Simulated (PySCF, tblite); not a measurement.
# C4H5N: Lewis adducts, NMR shifts, part 3 of 3

tblite 0.8.0 and PySCF 2.14.0. Atoms count from 0. The steps go on from the part before.

## Step 20: Single point (F−): wB97X-D3(BJ)/ma-def2-TZVP in dichloromethane

Geometry: atom.

The job: settings as JSON, then the geometry in Å.

```
{"job": {"kind": "sp", "xc": "wB97X", "basis": "ma-def2-TZVP", "d3": "d3bj", "grid": 2, "solvent": "dichloromethane"}, "charge": -1, "multiplicity": 1}
F      0.000000     0.000000     0.000000
```

What it wrote:

```text
final grid: 11608 points
cycle   1  E = -100.0262049707  dE = -9.453e-04  |g| = 3.446e-02  |ddm| = 9.168e-02
cycle   2  E = -100.0261798793  dE =  2.509e-05  |g| = 4.019e-02  |ddm| = 3.205e-02
cycle   3  E = -100.0264020360  dE = -2.222e-04  |g| = 3.311e-03  |ddm| = 1.473e-02
cycle   4  E = -100.0264050434  dE = -3.007e-06  |g| = 8.460e-05  |ddm| = 5.725e-03
cycle   5  E = -100.0264050445  dE = -1.106e-09  |g| = 5.299e-06  |ddm| = 6.363e-05
converged SCF energy = -100.0264050445
```

Run time: 0.11 s. Hardware: 1 thread of Arm Neoverse V1, shared host.

## Step 21: Lewis adducts: wB97X-D3(BJ)/ma-def2-TZVP

This step combines the energies above: geometries from PBE0-D3(BJ)/ma-def2-SVP, zero-point and thermal terms from PBE0-D3(BJ)/ma-def2-SVP.

The job: settings as JSON, then the geometry in Å.

```
{"job": {"kind": "la", "atoms": [0], "partners": ["H-", "F-"], "geom": {"xc": "PBE0", "basis": "ma-def2-SVP", "d3": "d3bj", "grid": 1}, "hess": 1, "level": {"xc": "wB97X", "basis": "ma-def2-TZVP", "d3": "d3bj", "solvents": ["dichloromethane"]}}, "charge": 0, "multiplicity": 1}
C      0.146354     1.421525     0.285544
C      0.234157     0.113635    -0.003004
C     -0.936476    -0.822290    -0.089465
C      1.526561    -0.465186    -0.253358
N      2.553654    -0.962919    -0.459031
H      1.032705     2.057252     0.334208
H     -0.825697     1.881551     0.479601
H     -1.873087    -0.290923     0.125704
H     -1.006624    -1.268575    -1.093652
H     -0.828267    -1.651202     0.627114
```

Output (the driver's rows laid out field by field):

```text
Lewis adducts, wB97X-D3(BJ)/ma-def2-TZVP // PBE0-D3(BJ)/ma-def2-SVP

row 1
  formula                 C4H6N
  charge                  -1
  multiplicity            1
  smiles                  CC(C)=C=[N-]
  kept                    yes
  pieces                  1
  point_group             Cs
  partner                 H-
  start_atom              0
  bound_to                0 C 1.123
  nearest                 0 C 1.123
  parent_bonds_kept       yes
  electronic              223.86
  enthalpy                208.0
  free_energy             180.19
  solution                dichloromethane 113.74
  partner_charge          0.061

row 2
  formula                 C4H5FN
  charge                  -1
  multiplicity            1
  smiles                  CC(=C=[N-])CF
  kept                    yes
  pieces                  1
  point_group             C1
  partner                 F-
  start_atom              0
  bound_to                0 C 1.52
  nearest                 0 C 1.52
  parent_bonds_kept       yes
  electronic              81.58
  enthalpy                80.39
  free_energy             46.71
  solution                dichloromethane -56.71
  partner_charge          -0.492
```

It took 13 min on 1 thread of Arm Neoverse V1, shared host.

Some single points behind these values are not shown above.

Energy given off on binding (kJ/mol, gas phase, 298 K for the thermal columns):

```
partner  nearest atom  electronic  enthalpy  free energy
     H-    C0, 1.12 Å       223.9     208.0        180.2
     F-    C0, 1.52 Å        81.6      80.4         46.7
```

Enthalpies in a continuum (kJ/mol, same sign): dichloromethane: H- 113.7, F- -56.7.

## Step 22: NMR shifts: GIAO PBE0/pcSseg-1

The job: settings as JSON, then the geometry in Å.

```
{"job": {"kind": "nmr", "xc": "PBE0", "basis": "pcSseg-1", "pop": false}, "charge": 0, "multiplicity": 1}
C      0.146354     1.421525     0.285544
C      0.234157     0.113635    -0.003004
C     -0.936476    -0.822290    -0.089465
C      1.526561    -0.465186    -0.253358
N      2.553654    -0.962919    -0.459031
H      1.032705     2.057252     0.334208
H     -0.825697     1.881551     0.479601
H     -1.873087    -0.290923     0.125704
H     -1.006624    -1.268575    -1.093652
H     -0.828267    -1.651202     0.627114
```

With the program's defaults for keys left out, this is: GIAO PBE0/pcSseg-1 NMR shielding, non-relativistic, gas phase.

What it wrote:

```text
coarse grid: 8512 points
cycle   1  E = -209.7943576093  dE =  4.978e-01  |g| = 4.181e-01  |ddm| = 2.879e+00
cycle   2  E = -209.6708896631  dE =  1.235e-01  |g| = 8.705e-01  |ddm| = 1.044e+00
cycle   3  E = -209.8354657017  dE = -1.646e-01  |g| = 1.148e-01  |ddm| = 7.109e-01
cycle   4  E = -209.8385042892  dE = -3.039e-03  |g| = 3.210e-02  |ddm| = 1.030e-01
cycle   5  E = -209.8387360448  dE = -2.318e-04  |g| = 1.018e-02  |ddm| = 3.840e-02
cycle   6  E = -209.8387625270  dE = -2.648e-05  |g| = 3.301e-03  |ddm| = 1.188e-02
cycle   7  E = -209.8387651012  dE = -2.574e-06  |g| = 8.343e-04  |ddm| = 2.902e-03
final grid: 82688 points
cycle   8  E = -209.8682445236  dE = -1.724e-05  |g| = 5.726e-03  |ddm| = 1.969e-02
cycle   9  E = -209.8682430239  dE =  1.500e-06  |g| = 6.294e-03  |ddm| = 1.027e-02
cycle  10  E = -209.8682529122  dE = -9.888e-06  |g| = 1.053e-03  |ddm| = 5.371e-03
cycle  11  E = -209.8682531796  dE = -2.674e-07  |g| = 2.057e-04  |ddm| = 8.590e-04
cycle  12  E = -209.8682531902  dE = -1.056e-08  |g| = 7.271e-05  |ddm| = 2.557e-04
cycle  13  E = -209.8682531909  dE = -7.566e-10  |g| = 4.953e-05  |ddm| = 8.461e-05
cycle  14  E = -209.8682531915  dE = -5.268e-10  |g| = 6.560e-06  |ddm| = 3.604e-05
converged SCF energy = -209.8682531915

GIAO shielding tensors (ppm)
atom      isotropic    diamagn.    paramagn.     s11        s22        s33       span
  0 C       44.664     251.679    -207.015    -78.533     61.653    150.873    229.406
  1 C       56.749     259.427    -202.678    -62.046     78.114    154.178    216.224
  2 C      160.200     245.170     -84.970    147.459    147.775    185.365     37.906
  3 C       60.682     259.896    -199.213    -61.368    -51.030    294.445    355.813
  4 N      -53.645     340.209    -393.854   -201.582   -194.148    234.796    436.378
  5 H       25.212      28.963      -3.752     21.283     24.588     29.765      8.482
  6 H       25.321      29.985      -4.664     21.786     24.935     29.241      7.455
  7 H       29.481      29.348       0.133     25.809     28.104     34.530      8.721
  8 H       29.206      28.031       1.175     25.636     27.476     34.506      8.871
  9 H       29.212      28.051       1.161     25.629     27.513     34.494      8.864
```

Run time: 5.7 s. Hardware: 1 thread of Arm Neoverse V1, shared host; peak memory 0.54 GiB.

No reference compound was run at this level, so shieldings alone are listed. Atoms listed in one row are averaged.

```
     atoms                           environment  σ (ppm)
        C0                  terminal =CH2 carbon     44.7
        C1       fully substituted alkene carbon     56.7
        C3                        nitrile carbon     60.7
        C2                 allylic methyl carbon    160.2
        H5    hydrogen on a terminal =CH2 carbon    25.21
        H6    hydrogen on a terminal =CH2 carbon    25.32
H7, H8, H9  hydrogen on an allylic methyl carbon    29.30
        N4                      nitrile nitrogen    -53.6
```

## Step 23: NMR shifts (C4H6N−): GIAO PBE0/pcSseg-1

The job: settings as JSON, then the geometry in Å.

```
{"job": {"kind": "nmr", "xc": "PBE0", "basis": "pcSseg-1", "pop": false}, "charge": -1, "multiplicity": 1}
C      0.097157     1.481104    -0.080281
C      0.288997     0.008380     0.115800
C     -0.920790    -0.853271    -0.079375
C      1.552783    -0.541885     0.014183
N      2.641613    -1.014823    -0.046983
H      1.033621     2.037866     0.090672
H     -0.660421     1.909235     0.612338
H     -1.749939    -0.588245     0.612866
H     -1.366122    -0.786860    -1.108042
H     -0.691957    -1.918189     0.093184
H     -0.255445     1.761433    -1.108851
```

Method: GIAO PBE0/pcSseg-1 NMR shielding, non-relativistic, gas phase.

What it wrote:

```text
coarse grid: 9128 points
cycle   1  E = -210.3603045966  dE =  3.991e-01  |g| = 5.542e-01  |ddm| = 3.002e+00
cycle   2  E = -210.2978506205  dE =  6.245e-02  |g| = 7.933e-01  |ddm| = 2.294e+00
cycle   3  E = -210.4439555748  dE = -1.461e-01  |g| = 2.069e-01  |ddm| = 1.340e+00
cycle   4  E = -210.4536966382  dE = -9.741e-03  |g| = 4.401e-02  |ddm| = 2.274e-01
cycle   5  E = -210.4540679827  dE = -3.713e-04  |g| = 1.911e-02  |ddm| = 6.499e-02
cycle   6  E = -210.4541601491  dE = -9.217e-05  |g| = 1.450e-03  |ddm| = 2.029e-02
cycle   7  E = -210.4541607144  dE = -5.653e-07  |g| = 3.265e-04  |ddm| = 3.107e-03
final grid: 88056 points
cycle   8  E = -210.4831295557  dE = -1.677e-05  |g| = 5.886e-03  |ddm| = 2.089e-02
cycle   9  E = -210.4831269743  dE =  2.581e-06  |g| = 6.719e-03  |ddm| = 1.586e-02
cycle  10  E = -210.4831386550  dE = -1.168e-05  |g| = 1.092e-03  |ddm| = 7.808e-03
cycle  11  E = -210.4831389333  dE = -2.783e-07  |g| = 3.076e-04  |ddm| = 1.398e-03
cycle  12  E = -210.4831389514  dE = -1.808e-08  |g| = 1.038e-04  |ddm| = 3.024e-04
cycle  13  E = -210.4831389538  dE = -2.428e-09  |g| = 9.288e-06  |ddm| = 9.898e-05
cycle  14  E = -210.4831389539  dE = -2.035e-11  |g| = 3.016e-06  |ddm| = 1.703e-05
converged SCF energy = -210.4831389539

GIAO shielding tensors (ppm)
atom      isotropic    diamagn.    paramagn.     s11        s22        s33       span
  0 C      157.319     243.200     -85.881    136.838    150.059    185.060     48.222
  1 C      181.198     256.882     -75.684    161.839    182.013    199.742     37.903
  2 C      157.357     243.587     -86.230    136.855    150.153    185.065     48.210
  3 C       37.161     255.148    -217.987    -80.133    -64.009    255.624    335.757
  4 N      -27.147     346.797    -373.944   -191.369     14.129     95.801    287.170
  5 H       29.588      29.293       0.295     26.147     27.783     34.833      8.686
  6 H       29.983      29.347       0.635     24.828     28.402     36.719     11.890
  7 H       29.985      29.564       0.421     24.830     28.404     36.721     11.891
  8 H       29.539      28.892       0.646     24.273     27.994     36.350     12.076
  9 H       29.587      29.646      -0.059     26.145     27.781     34.835      8.690
 10 H       29.539      28.678       0.861     24.277     27.994     36.346     12.068
```

It took 6.6 s on 1 thread of Arm Neoverse V1, shared host; peak memory 0.57 GiB.

No reference compound was run at this level, so shieldings alone are listed. Atoms listed in one row are averaged.

```
                  atoms                       environment  σ (ppm)
                     C3             carbon bonded to C, N     37.2
                 C0, C2           carbon bonded to C, 3 H    157.3
                     C1              carbon bonded to 3 C    181.2
H5, H6, H7, H8, H9, H10  hydrogen on a carbon bonded to C    29.70
                     N4              nitrogen bonded to C    -27.1
```

## Step 24: NMR shifts (C₄H₅FN−, CC(=C=[N-])CF): GIAO PBE0/pcSseg-1

The job: settings as JSON, then the geometry in Å.

```
{"job": {"kind": "nmr", "xc": "PBE0", "basis": "pcSseg-1", "pop": false}, "charge": -1, "multiplicity": 1}
C      0.182517     1.369896     0.585235
C      0.266010     0.094169    -0.067569
C     -0.942586    -0.801977    -0.143902
C      1.511223    -0.422252    -0.433035
N      2.544414    -0.870981    -0.782746
H      1.036393     2.028687     0.369409
H     -0.774650     1.892131     0.406386
H     -1.863976    -0.195482    -0.233417
H     -0.907074    -1.470058    -1.023170
H     -1.087971    -1.455611     0.743357
F      0.185707     1.348777     2.104605
```

Method: GIAO PBE0/pcSseg-1 NMR shielding, non-relativistic, gas phase.

What it wrote:

```text
coarse grid: 9592 points
cycle   1  E = -309.4982319638  dE =  4.916e-01  |g| = 6.964e-01  |ddm| = 3.012e+00
cycle   2  E = -309.3867252888  dE =  1.115e-01  |g| = 1.090e+00  |ddm| = 1.947e+00
cycle   3  E = -309.5907729256  dE = -2.040e-01  |g| = 2.179e-01  |ddm| = 1.194e+00
cycle   4  E = -309.6014408546  dE = -1.067e-02  |g| = 6.636e-02  |ddm| = 2.387e-01
cycle   5  E = -309.6022766837  dE = -8.358e-04  |g| = 2.612e-02  |ddm| = 7.891e-02
cycle   6  E = -309.6024060269  dE = -1.293e-04  |g| = 4.944e-03  |ddm| = 2.804e-02
cycle   7  E = -309.6024109976  dE = -4.971e-06  |g| = 1.358e-03  |ddm| = 4.735e-03
final grid: 94288 points
cycle   8  E = -309.6429927733  dE = -2.458e-05  |g| = 7.402e-03  |ddm| = 2.390e-02
cycle   9  E = -309.6429822111  dE =  1.056e-05  |g| = 1.047e-02  |ddm| = 1.644e-02
cycle  10  E = -309.6430057838  dE = -2.357e-05  |g| = 1.689e-03  |ddm| = 9.368e-03
cycle  11  E = -309.6430062655  dE = -4.817e-07  |g| = 5.648e-04  |ddm| = 1.846e-03
cycle  12  E = -309.6430063307  dE = -6.517e-08  |g| = 1.439e-04  |ddm| = 5.130e-04
cycle  13  E = -309.6430063344  dE = -3.724e-09  |g| = 3.729e-05  |ddm| = 1.362e-04
cycle  14  E = -309.6430063347  dE = -3.173e-10  |g| = 9.010e-06  |ddm| = 4.877e-05
converged SCF energy = -309.6430063347

GIAO shielding tensors (ppm)
atom      isotropic    diamagn.    paramagn.     s11        s22        s33       span
  0 C       83.699     237.420    -153.721     10.070     99.240    141.787    131.716
  1 C      160.633     258.887     -98.254    137.634    159.260    185.005     47.371
  2 C      161.218     243.248     -82.031    144.127    153.680    185.847     41.720
  3 C       42.484     255.938    -213.453    -74.635    -65.803    267.890    342.525
  4 N      -19.548     345.937    -365.485   -190.892    -29.334    161.583    352.475
  5 H       26.010      28.251      -2.241     20.017     28.544     29.469      9.452
  6 H       26.321      28.780      -2.459     19.944     28.610     30.408     10.465
  7 H       30.218      29.777       0.441     26.803     28.280     35.572      8.769
  8 H       29.738      29.366       0.371     25.666     28.217     35.330      9.663
  9 H       28.904      28.699       0.205     23.775     27.083     35.854     12.079
 10 F      309.598     478.148    -168.550    191.235    304.556    433.002    241.767
```

Run time: 8.6 s. Hardware: 1 thread of Arm Neoverse V1, shared host; peak memory 0.63 GiB.

No reference compound was run at this level, so shieldings alone are listed. Atoms listed in one row are averaged.

```
     atoms                          environment  σ (ppm)
        C3                carbon bonded to C, N     42.5
        C0           carbon bonded to C, F, 2 H     83.7
        C1                 carbon bonded to 3 C    160.6
        C2              carbon bonded to C, 3 H    161.2
    H5, H6  hydrogen on a carbon bonded to C, F    26.17
H7, H8, H9     hydrogen on a carbon bonded to C    29.62
        N4                 nitrogen bonded to C    -19.5
       F10                 fluorine bonded to C    309.6
```

## Step 25: Spectra of the species

The job: settings as JSON, then the geometry in Å.

```
{"job": {"kind": "la", "atoms": [0], "partners": ["H-", "F-"], "geom": {"xc": "PBE0", "basis": "ma-def2-SVP", "d3": "d3bj", "grid": 1}, "hess": 1, "level": {"xc": "wB97X", "basis": "ma-def2-TZVP", "d3": "d3bj", "solvents": ["dichloromethane"]}, "spectra": true}, "charge": 0, "multiplicity": 1}
C      0.146354     1.421525     0.285544
C      0.234157     0.113635    -0.003004
C     -0.936476    -0.822290    -0.089465
C      1.526561    -0.465186    -0.253358
N      2.553654    -0.962919    -0.459031
H      1.032705     2.057252     0.334208
H     -0.825697     1.881551     0.479601
H     -1.873087    -0.290923     0.125704
H     -1.006624    -1.268575    -1.093652
H     -0.828267    -1.651202     0.627114
```

What it wrote:

```text
nmr C=C(C)C#N +0: GIAO PBE0/pcSseg-1 NMR shielding, non-relativistic, gas phase
nmr CC(C)=C=[N-] -1: GIAO PBE0/pcSseg-1 NMR shielding, non-relativistic, gas phase
nmr CC(=C=[N-])CF -1: GIAO PBE0/pcSseg-1 NMR shielding, non-relativistic, gas phase
```

Run time: 21 s. Hardware: 1 thread of Arm Neoverse V1, shared host; peak memory 0.63 GiB.

This step only lists the spectra that were run on the species above.

## Step 26: Summary of results

This closing draws on all 3 parts.

| quantity | value |
| --- | --- |
| strongest single infrared mode (GFN2-xTB) | 2377 cm⁻¹, 139 km/mol |
| zero-point energy (GFN2-xTB) | 48.4 kcal/mol |
| point group | Cs |
| rotational constants (main isotopes) | 9.28, 4.17, 2.93 GHz |
| potential on the surface of density 0.002 e/bohr³, 1st and 99th percentile | -1.76 V and 1.37 V |
| binding enthalpy (−ΔH), H- (wB97X-D3(BJ)/ma-def2-TZVP) | 208.0 kJ/mol |
| binding enthalpy (−ΔH), F- (wB97X-D3(BJ)/ma-def2-TZVP) | 80.4 kJ/mol |
| shieldings of C, H, N (PBE0/pcSseg-1, a mean where the table joins atoms) | C0 44.7, C1 56.7, C3 60.7, C2 160.2, H5 25.2, H6 25.3, H7 29.3, N4 -53.6 ppm |

No mode is imaginary among the 24: a minimum at this level. The strongest single mode, at 2377 cm⁻¹, moves mainly C3 and N4. GFN2-xTB is a fitted tight-binding method: band positions and strengths are rough. Its intensities can rank the bands wrongly. Over 2 steps the energy fell by 0.043 eV; of the close pairs, C1–C3 changed most, 1.418 to 1.438 Å (PBE0/ma-def2-SVP). At wB97X-D3(BJ)/ma-def2-TZVP the binding enthalpy (−ΔH) runs from 80.4 kJ/mol (F-) to 208.0 kJ/mol (H-). At PBE0/pcSseg-1: The largest span, 436 ppm, is at N4, where the paramagnetic term is -394 ppm.

The anion's highest level is positive in at least one run, so there the basis alone may hold the extra electron.
